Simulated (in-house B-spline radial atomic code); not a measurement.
# Og⁸⁷⁺: excited configurations

Wanted: excitation energies of Og⁸⁷⁺ as differences of total energies (ΔSCF).

The numbers are computed with in-house B-spline radial atomic code version 1 (Dirac-Hartree-Fock, average of configuration, Fermi nucleus, basis-set limit), except any that are marked as measured or tabulated.

## Step 1: The system

- element: oganesson (Z = 118)
- charge: +87
- electrons: 31
- configuration: [Ar] 3d10 4s2 4p1
- Hamiltonian: Dirac-Coulomb
- nucleus: Fermi, rms radius 6.135 fm

The outer shells:

[Ar] 3d10 4s2 4p1
```
[Ar] core
3d [↑↓][↑↓][↑↓][↑↓][↑↓]
4s [↑↓]
4p [↑ ][  ][  ]
```

The boxes draw the filling by Hund's rule, which heavy ions in jj coupling don't follow; these runs average over all states of the configuration.

The configuration is taken from the isoelectronic series, and need not be the lowest at this charge.

Settings, as recorded:

```ini
Z = 118
electrons = 31.0
configuration = [Ar] 3d10 4s2 4p1
hamiltonian = dirac
method = hf
spin_polarised = False
nucleus = fermi
rms_radius = 6.1351936736526005
mass_number = 295
atomic_mass = 295.216178
speed_of_light = 137.035999084
```

The reference is known from an earlier run: -46590.074616 hartree in all. Up to eight levels, counted from the top:

```csv
orbital,occupation,energy (eV),<r> (bohr)
3s1/2,2,-19196.8,0.09525
3p1/2,2,-18706.0,0.08737
3p3/2,4,-14913.5,0.1113
3d3/2,4,-14157.0,0.09449
3d5/2,6,-13546.9,0.1008
4s1/2,2,-9373.69,0.1914
4p1/2,0.333333,-9162.74,0.1851
4p3/2,0.666667,-7816.39,0.2189
```

## Step 2: Run with [Ar] 3d10 4s1 4p1 8g1

Changes to the settings of step 1:

```diff
@@ -2,3 +2,3 @@
 electrons = 31.0
-configuration = [Ar] 3d10 4s2 4p1
+configuration = [Ar] 3d10 4s1 4p1 8g1
 hamiltonian = dirac
```

Results of the run (chosen fields of its result record, rounded):

```text
status: converged
iterations: 8
energy [hartree]: {"total": -46306.833516, "kinetic": 74240.737004, "nuclear": -125757.049255, "coulomb": 5678.9109702, "exact_exchange": -469.432235572}
breit [hartree]: {"gaunt": 99.2193, "retardation": -9.182414, "frequency_dependence": -3.056597}
qed [hartree]: {"uehling": -46.33293, "wichmann_kroll": 2.991799}
recoil [hartree]: 0.04154481
orbitals [hartree, bohr; first row names the columns]:
  - ["name", "occ", "eps", "<r>"]
  - ["1s1/2", 2.0, -8444.3177, 0.0088214]
  - ["2s1/2", 2.0, -1971.3001, 0.036038]
  - ["2p1/2", 2.0, -1935.8471, 0.027363]
  - ["2p3/2", 4.0, -1389.6056, 0.041794]
  - ["3s1/2", 2.0, -709.50322, 0.095256]
  - ["3p1/2", 2.0, -691.73372, 0.087301]
  - ["3p3/2", 4.0, -552.06559, 0.11118]
  - ["3d3/2", 4.0, -524.4829, 0.094365]
  - ["3d5/2", 6.0, -501.987, 0.10066]
  - ["4s1/2", 1.0, -347.7857, 0.19089]
  - ["4p1/2", 0.33333, -339.59781, 0.18464]
  - ["4p3/2", 0.66667, -289.82226, 0.21833]
  - ["8g7/2", 0.44444, -61.308638, 0.96067]
  - ["8g9/2", 0.55556, -61.136712, 0.96391]
sum_r [bohr^k]: {"-1": 1067.294, "1": 3.463323, "2": 1.361574}
energy_minus_base [hartree]: 283.2411
```

It took 1.1 s on 1 thread, shared host.

energy_minus_base is the energy less that of the reference run.

## Step 3: [Ne] 3s2 3p5 3d10 4s2 4p1 6f1

Changes to the settings of step 2:

```diff
@@ -2,3 +2,3 @@
 electrons = 31.0
-configuration = [Ar] 3d10 4s1 4p1 8g1
+configuration = [Ne] 3s2 3p5 3d10 4s2 4p1 6f1
 hamiltonian = dirac
```

From the record:

```text
status: converged
iterations: 8
energy [hartree]: {"total": -46107.2532968, "kinetic": 74022.9326435, "nuclear": -125279.216139, "coulomb": 5608.02686862, "exact_exchange": -458.996670018}
breit [hartree]: {"gaunt": 98.05222, "retardation": -9.045979, "frequency_dependence": -2.960604}
qed [hartree]: {"uehling": -46.54199, "wichmann_kroll": 3.001152}
recoil [hartree]: 0.04226533
orbitals [hartree, bohr; first row names the columns]:
  - ["name", "occ", "eps", "<r>"]
  - ["1s1/2", 2.0, -8449.1918, 0.0088205]
  - ["2s1/2", 2.0, -1974.8319, 0.036019]
  - ["2p1/2", 2.0, -1939.4116, 0.027369]
  - ["2p3/2", 4.0, -1392.7024, 0.041804]
  - ["3s1/2", 2.0, -710.8224, 0.095034]
  - ["3p1/2", 1.6667, -693.53161, 0.087127]
  - ["3p3/2", 3.3333, -553.48134, 0.11092]
  - ["3d3/2", 4.0, -525.99016, 0.094125]
  - ["3d5/2", 6.0, -503.40625, 0.10038]
  - ["4s1/2", 2.0, -347.72341, 0.19059]
  - ["4p1/2", 0.33333, -340.08603, 0.18424]
  - ["4p3/2", 0.66667, -290.01498, 0.21777]
  - ["6f5/2", 0.42857, -112.01763, 0.51911]
  - ["6f7/2", 0.57143, -111.15387, 0.52405]
sum_r [bohr^k]: {"-1": 1063.253, "1": 3.105103, "2": 0.6503639}
energy_minus_base [hartree]: 482.82132
```

Run time: 1.1 s. Hardware: 1 thread, shared host.

Radial density 4πr²n(r) and radial functions P(r) = rR(r):

```
r (bohr)      4πr²n    3p3/2    4p3/2    6f7/2
 0.00100      105.2   0.0305   0.0194   0.0000
 0.00149      144.1   0.0609   0.0387   0.0000
 0.00221      184.7   0.1187   0.0753   0.0000
 0.00329      217.6   0.2280   0.1444   0.0000
 0.00488      228.2   0.4212   0.2663   0.0001
 0.00724      210.0   0.7412   0.4667   0.0005
  0.0108      181.8   1.2163   0.7598   0.0021
  0.0160      187.1   1.7515   1.0757   0.0083
  0.0237      224.6   2.0444   1.2029   0.0311
  0.0352      216.1   1.5066   0.7497   0.1059
  0.0523      177.5  -0.2957  -0.4841   0.3093
  0.0776      202.2  -2.5520  -1.6046   0.7043
   0.115      146.5  -3.2067  -0.7345   1.0388
   0.171      50.43  -1.7357   1.8378   0.4185
   0.254      14.64  -0.3506   2.3315  -1.0871
   0.377     0.7163  -0.0182   0.7203  -0.2213
   0.560      3.043  -0.0001   0.0452   1.7396
   0.832     0.3853   0.0000   0.0003   0.6308
    1.24  0.0004289   0.0000   0.0000   0.0214
    1.83  3.705e-10   0.0000   0.0000   0.0000
```

On the record's full grid the radial density has clear maxima near r = 0.0049, 0.029, 0.078, 0.56 bohr.

X-ray form factor of the spherical density:

| sinθ/λ (1/Å) | f (electrons) |
| --- | --- |
| 0 | 31.000 |
| 0.1 | 30.952 |
| 0.2 | 30.812 |
| 0.3 | 30.587 |
| 0.4 | 30.288 |
| 0.6 | 29.529 |
| 0.8 | 28.644 |
| 1 | 27.711 |
| 1.4 | 25.766 |
| 1.8 | 23.623 |
| 2.5 | 19.622 |
| 4 | 12.859 |
| 6 | 7.810 |

## Step 4: Run with [Ar] 3d9 4s2 4p1 7g1

Changes to the settings of step 3:

```diff
@@ -2,3 +2,3 @@
 electrons = 31.0
-configuration = [Ne] 3s2 3p5 3d10 4s2 4p1 6f1
+configuration = [Ar] 3d9 4s2 4p1 7g1
 hamiltonian = dirac
```

From the record:

```text
status: converged
iterations: 8
energy [hartree]: {"total": -46163.5322972, "kinetic": 74297.4564815, "nuclear": -125589.659344, "coulomb": 5590.0865682, "exact_exchange": -461.416002919}
breit [hartree]: {"gaunt": 98.93002, "retardation": -9.144221, "frequency_dependence": -3.038382}
qed [hartree]: {"uehling": -46.65582, "wichmann_kroll": 3.010337}
recoil [hartree]: 0.04186028
orbitals [hartree, bohr; first row names the columns]:
  - ["name", "occ", "eps", "<r>"]
  - ["1s1/2", 2.0, -8447.7089, 0.0088217]
  - ["2s1/2", 2.0, -1975.3759, 0.036029]
  - ["2p1/2", 2.0, -1939.6973, 0.027362]
  - ["2p3/2", 4.0, -1393.4751, 0.041776]
  - ["3s1/2", 2.0, -712.11806, 0.095018]
  - ["3p1/2", 2.0, -694.2904, 0.087134]
  - ["3p3/2", 4.0, -554.03949, 0.11095]
  - ["3d3/2", 3.6, -527.18747, 0.094069]
  - ["3d5/2", 5.4, -504.54447, 0.10033]
  - ["4s1/2", 2.0, -348.31437, 0.1905]
  - ["4p1/2", 0.33333, -340.71543, 0.18412]
  - ["4p3/2", 0.66667, -290.59217, 0.2176]
  - ["7g7/2", 0.44444, -80.222386, 0.70679]
  - ["7g9/2", 0.55556, -79.963655, 0.70972]
sum_r [bohr^k]: {"-1": 1065.887, "1": 3.295891, "2": 0.9104956}
energy_minus_base [hartree]: 426.542319
```

Wall time 1.1 s (1 thread, shared host).

## Step 5: [Ar] 3d9 4s2 4p1 5g1

Changes to the settings of step 4:

```diff
@@ -2,3 +2,3 @@
 electrons = 31.0
-configuration = [Ar] 3d9 4s2 4p1 7g1
+configuration = [Ar] 3d9 4s2 4p1 5g1
 hamiltonian = dirac
```

From the record:

```text
status: converged
iterations: 8
energy [hartree]: {"total": -46240.3428188, "kinetic": 74374.2521282, "nuclear": -125795.540801, "coulomb": 5642.53776617, "exact_exchange": -461.59191191}
breit [hartree]: {"gaunt": 98.93306, "retardation": -9.145144, "frequency_dependence": -3.038114}
qed [hartree]: {"uehling": -46.65487, "wichmann_kroll": 3.010281}
recoil [hartree]: 0.04200545
orbitals [hartree, bohr; first row names the columns]:
  - ["name", "occ", "eps", "<r>"]
  - ["1s1/2", 2.0, -8445.9579, 0.0088217]
  - ["2s1/2", 2.0, -1973.6192, 0.036029]
  - ["2p1/2", 2.0, -1937.9424, 0.027362]
  - ["2p3/2", 4.0, -1391.7177, 0.041776]
  - ["3s1/2", 2.0, -710.35853, 0.09502]
  - ["3p1/2", 2.0, -692.53108, 0.087136]
  - ["3p3/2", 4.0, -552.28653, 0.11095]
  - ["3d3/2", 3.6, -525.43092, 0.094074]
  - ["3d5/2", 5.4, -502.78922, 0.10033]
  - ["4s1/2", 2.0, -346.6733, 0.19062]
  - ["4p1/2", 0.33333, -339.06447, 0.18423]
  - ["4p3/2", 0.66667, -289.03568, 0.21783]
  - ["5g7/2", 0.44444, -157.271, 0.30356]
  - ["5g9/2", 0.55556, -156.5859, 0.30587]
sum_r [bohr^k]: {"-1": 1067.632, "1": 2.892827, "2": 0.4438277}
energy_minus_base [hartree]: 349.731798
```

It took 1 s on 1 thread, shared host.

## Step 6: Run with [Ne] 3s2 3p5 3d10 4s2 4p1 7p1

Changes to the settings of step 5:

```diff
@@ -2,3 +2,3 @@
 electrons = 31.0
-configuration = [Ar] 3d9 4s2 4p1 5g1
+configuration = [Ne] 3s2 3p5 3d10 4s2 4p1 7p1
 hamiltonian = dirac
```

From the record:

```text
status: converged
iterations: 12
energy [hartree]: {"total": -46085.4951727, "kinetic": 74014.3835805, "nuclear": -125230.078395, "coulomb": 5589.06529827, "exact_exchange": -458.86565687}
breit [hartree]: {"gaunt": 98.11529, "retardation": -9.052465, "frequency_dependence": -2.96641}
qed [hartree]: {"uehling": -46.54851, "wichmann_kroll": 3.001671}
recoil [hartree]: 0.04219886
orbitals [hartree, bohr; first row names the columns]:
  - ["name", "occ", "eps", "<r>"]
  - ["1s1/2", 2.0, -8449.6736, 0.0088206]
  - ["2s1/2", 2.0, -1975.4452, 0.036021]
  - ["2p1/2", 2.0, -1939.9989, 0.02737]
  - ["2p3/2", 4.0, -1393.3366, 0.041805]
  - ["3s1/2", 2.0, -711.48763, 0.09503]
  - ["3p1/2", 1.6667, -694.19884, 0.087124]
  - ["3p3/2", 3.3333, -554.13364, 0.11091]
  - ["3d3/2", 4.0, -526.64946, 0.094119]
  - ["3d5/2", 6.0, -504.06429, 0.10037]
  - ["4s1/2", 2.0, -348.30093, 0.19054]
  - ["4p1/2", 0.33333, -339.41242, 0.18484]
  - ["4p3/2", 0.66667, -289.09078, 0.21892]
  - ["7p1/2", 0.33333, -96.231854, 0.68235]
  - ["7p3/2", 0.66667, -88.650862, 0.744]
sum_r [bohr^k]: {"-1": 1062.837, "1": 3.307385, "2": 0.9296232}
energy_minus_base [hartree]: 504.579444
```

It took 1.2 s on 1 thread, shared host.

## Step 7: Energies above the reference

| net move | configuration | energy above the reference (eV) | largest <r> (bohr) |
| --- | --- | --- | --- |
| 4s → 8g | [Ar] 3d10 4s1 4p1 8g1 | 7707.38 | 0.964 |
| 3d → 5g | [Ar] 3d9 4s2 4p1 5g1 | 9516.69 | 0.306 |
| 3d → 7g | [Ar] 3d9 4s2 4p1 7g1 | 11606.8 | 0.710 |
| 3p → 6f | [Ne] 3s2 3p5 3d10 4s2 4p1 6f1 | 13138.2 | 0.524 |
| 3p → 7p | [Ne] 3s2 3p5 3d10 4s2 4p1 7p1 | 13730.3 | 0.744 |

Quantum defects of the promoted electron, δ = n − ζ/√(−2ε) with ζ = 88 and ε its orbital energy in hartree:

| promotion | δ |
| --- | --- |
| 4s → 8g | 0.047 |
| 3d → 5g | 0.032 |
| 3d → 7g | 0.046 |
| 3p → 6f | 0.108 |
| 3p → 7p | 0.483 |

What this shows: At the bottom stands 4s → 8g (7707.38 eV), at the top 3p → 7p (13730.3 eV). 4 of them lie more than 2 % above the ionisation threshold that Koopmans' theorem gives (7816.39 eV), where such states can decay by emitting an electron. Of those tabulated, the defect is largest for 7p (0.48) and least for 5g (0.03); at this charge much of the defect is relativistic. Two partly filled shells share a symmetry and can mix in the average, which may lower the energy, for: 3p → 6f; 3p → 7p. These are averages over configurations, without correlation, not spectroscopic levels.
